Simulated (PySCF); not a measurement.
# C3H9Ac (Ac(CH3)3): the cost of one run

The runs use PySCF 2.14.0; PBE, Ac Stuttgart RSC 1997 with ECP60, C def2-SVP, H def2-SVP; scalar-relativistic core potentials, no spin–orbit coupling.

6 further runs of the same task are left out: 1 for a known fault of the program, 5 that didn't finish.

## Step 1: The starting structure

13 atoms, charge 0, spin multiplicity 1.

Bond lengths: Ac1–C2 2.594 Å, Ac1–C6 2.593 Å, Ac1–C10 2.593 Å, C2–H3 1.090 Å, C2–H4 1.090 Å, C2–H5 1.090 Å, C6–H7 1.090 Å, C6–H8 1.090 Å, C6–H9 1.090 Å, C10–H11 1.090 Å, C10–H12 1.090 Å, C10–H13 1.090 Å. Angles: C2–Ac1–C6 120.0°, C2–Ac1–C10 120.0°, C6–Ac1–C10 120.0°, Ac1–C2–H3 109.5°, Ac1–C2–H4 109.5°, Ac1–C2–H5 109.5°, H3–C2–H4 109.5°, H3–C2–H5 109.5°, H4–C2–H5 109.5°, Ac1–C6–H7 109.5°, Ac1–C6–H8 109.5°, Ac1–C6–H9 109.5°, H7–C6–H8 109.5°, H7–C6–H9 109.5°, H8–C6–H9 109.5°, Ac1–C10–H11 109.5°, Ac1–C10–H12 109.5°, Ac1–C10–H13 109.5° and more.

Coordinates:

```mol
C3H9Ac
  3D, bonds by distance, orders not assigned

 13 12  0  0  0  0  0  0  0  0999 V2000
    0.0000    0.0000    0.0000 Ac  0  0
    2.5935    0.0000    0.0000 C   0  0
    2.9568    0.5138   -0.8900 H   0  0
    2.9568    0.5138    0.8900 H   0  0
    2.9568   -1.0277    0.0000 H   0  0
   -1.2967    2.2460    0.0000 C   0  0
   -1.9234    2.3037   -0.8900 H   0  0
   -1.9234    2.3037    0.8900 H   0  0
   -0.5884    3.0745    0.0000 H   0  0
   -1.2968   -2.2460    0.0000 C   0  0
   -1.0334   -2.8176   -0.8900 H   0  0
   -1.0334   -2.8176    0.8900 H   0  0
   -2.3684   -2.0468    0.0000 H   0  0
  1  2  8  0
  1  6  8  0
  1 10  8  0
  2  3  8  0
  2  4  8  0
  2  5  8  0
  6  7  8  0
  6  8  8  0
  6  9  8  0
 10 11  8  0
 10 12  8  0
 10 13  8  0
M  END
```

Formal oxidation states: Ac +3.

## Step 2: SCF at the start, singlet

Input file run.py (the lines that set the calculation):

```python
mol = gto.M(atom='''
Ac     0.00000     0.00000     0.00000
C      2.59350     0.00000     0.00000
H      2.95680     0.51380    -0.89000
H      2.95680     0.51380     0.89000
H      2.95680    -1.02770     0.00000
C     -1.29670     2.24600     0.00000
H     -1.92340     2.30370    -0.89000
H     -1.92340     2.30370     0.89000
H     -0.58840     3.07450     0.00000
C     -1.29680    -2.24600     0.00000
H     -1.03340    -2.81760    -0.89000
H     -1.03340    -2.81760     0.89000
H     -2.36840    -2.04680     0.00000''',
    basis={'Ac': 'Stuttgart RSC 1997', 'C': 'def2-SVP', 'H': 'def2-SVP'},
    ecp={'Ac': 'Stuttgart RSC 1997'},
    charge=0, spin=0)
mf = dft.RKS(mol, xc='PBE')
mf.grids.atom_grid = (50, 194)  # f atoms: unpruned, at least (60, 302)
mf = mf.density_fit()  # fitting sets: Ac AutoAux, C def2-universal-JKFIT, H def2-universal-JKFIT
mf.conv_tol = 1e-08; mf.max_cycle = 55
mf.kernel(dm0)  # dm0: free metal ions and neutral atoms
```

The run is started by

```bash
$ OMP_NUM_THREADS=4 python run.py
```

Q: Estimate wall time and peak memory on 4 threads of Arm Neoverse V1, shared host.

About 11 s, with a peak of 0.96 GiB.
